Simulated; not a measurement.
# C2H6FNSi: the cost of one run

Computed with the Python package of the program. Level of theory: PBE0/6-31G*.

### 1 The system

Bond lengths: N1–C2 1.242 Å, C2–C3 1.502 Å, C3–F4 1.426 Å, C3–Si5 1.876 Å, N1–H6 1.030 Å, C2–H7 1.126 Å, C3–H8 1.038 Å, Si5–H9 1.537 Å, Si5–H10 1.455 Å, Si5–H11 1.481 Å. Angles (14 of 16 angles, heavy atoms first): N1–C2–C3 122.8°, C2–C3–F4 109.8°, C2–C3–Si5 113.6°, F4–C3–Si5 103.8°, N1–C2–H7 119.9°, C3–C2–H7 117.2°, C2–N1–H6 115.2°, C2–C3–H8 112.5°, F4–C3–H8 108.4°, Si5–C3–H8 108.2°, C3–Si5–H9 110.3°, C3–Si5–H10 111.9°, C3–Si5–H11 108.8°, H9–Si5–H10 109.2°.

The script reads c2h6fnsi.xyz:

```xyz
11

N    -2.02020    0.09270    1.18730
C    -0.78040    0.07180    1.10840
C    -0.04710   -0.63410    0.00440
F     0.80090   -1.64010    0.55370
Si    1.13100    0.47550   -0.94350
H    -2.51660   -0.35270    0.40220
H    -0.15860    0.56340    1.90840
H    -0.68930   -1.08290   -0.67630
H     2.11270    1.15990    0.02050
H     1.88150   -0.26300   -1.94760
H     0.35150    1.55250   -1.59680
```

### 2 Script

Contents of energy_c2h6fnsi.py:

```python
"""Single point of C2H6FNSi in a Gaussian basis."""

import logging
import sys

import dft as az

logging.basicConfig(stream=sys.stdout, format="%(levelname)s:%(name)s:%(message)s")
log = logging.getLogger("calc")
log.setLevel(logging.INFO)

molecule = az.Crystal.molecule_from_extxyz("c2h6fnsi.xyz")

setup = molecule.calculation().basis(gaussian="6-31G*").functional("pbe0")
r = setup.session().plan(threads=1).execute().report

for key in ("converged", "free_energy_ev", "reference_energy_ev", "n_frozen", "n_occupied", "n_virtual"):
    log.info(f"{key:22s} {r[key]}")

field = r["mean_field"]
print("<S^2> =", round(abs(field["state"]["spin_squared"]), 4), " all-electron relativity setting:", field["relativity"])
print("passes:", field["passes"])
if "symmetry" in field:
    print("occupied orbitals by irrep:", field["symmetry"]["occupied"])
```

### 3 The input behind the calls

The engine receives this input:

```yaml
crystal:
  periodic: [false, false, false]
  atoms:
    - { symbol: "N", position_ang: [-2.0202, 0.0927, 1.1873] }
    - { symbol: C, position_ang: [-0.7804, 0.0718, 1.1084] }
    - { symbol: C, position_ang: [-0.0471, -0.6341, 0.0044] }
    - { symbol: F, position_ang: [0.8009, -1.6401, 0.5537] }
    - { symbol: Si, position_ang: [1.131, 0.4755, -0.9435] }
    - { symbol: H, position_ang: [-2.5166, -0.3527, 0.4022] }
    - { symbol: H, position_ang: [-0.1586, 0.5634, 1.9084] }
    - { symbol: H, position_ang: [-0.6893, -1.0829, -0.6763] }
    - { symbol: H, position_ang: [2.1127, 1.1599, 0.0205] }
    - { symbol: H, position_ang: [1.8815, -0.263, -1.9476] }
    - { symbol: H, position_ang: [0.3515, 1.5525, -1.5968] }
basis:
  gaussian:
    orbitals: "6-31G*"
hamiltonian:
  xc: pbe0
```

### 4 Launch

Command:

```bash
$ python energy_c2h6fnsi.py
```

**Question.** How long does this script take on 1 thread of Arm Neoverse V1, shared host, and how much memory does it need?

About 3.6 s, with a peak of 0.23 GiB.
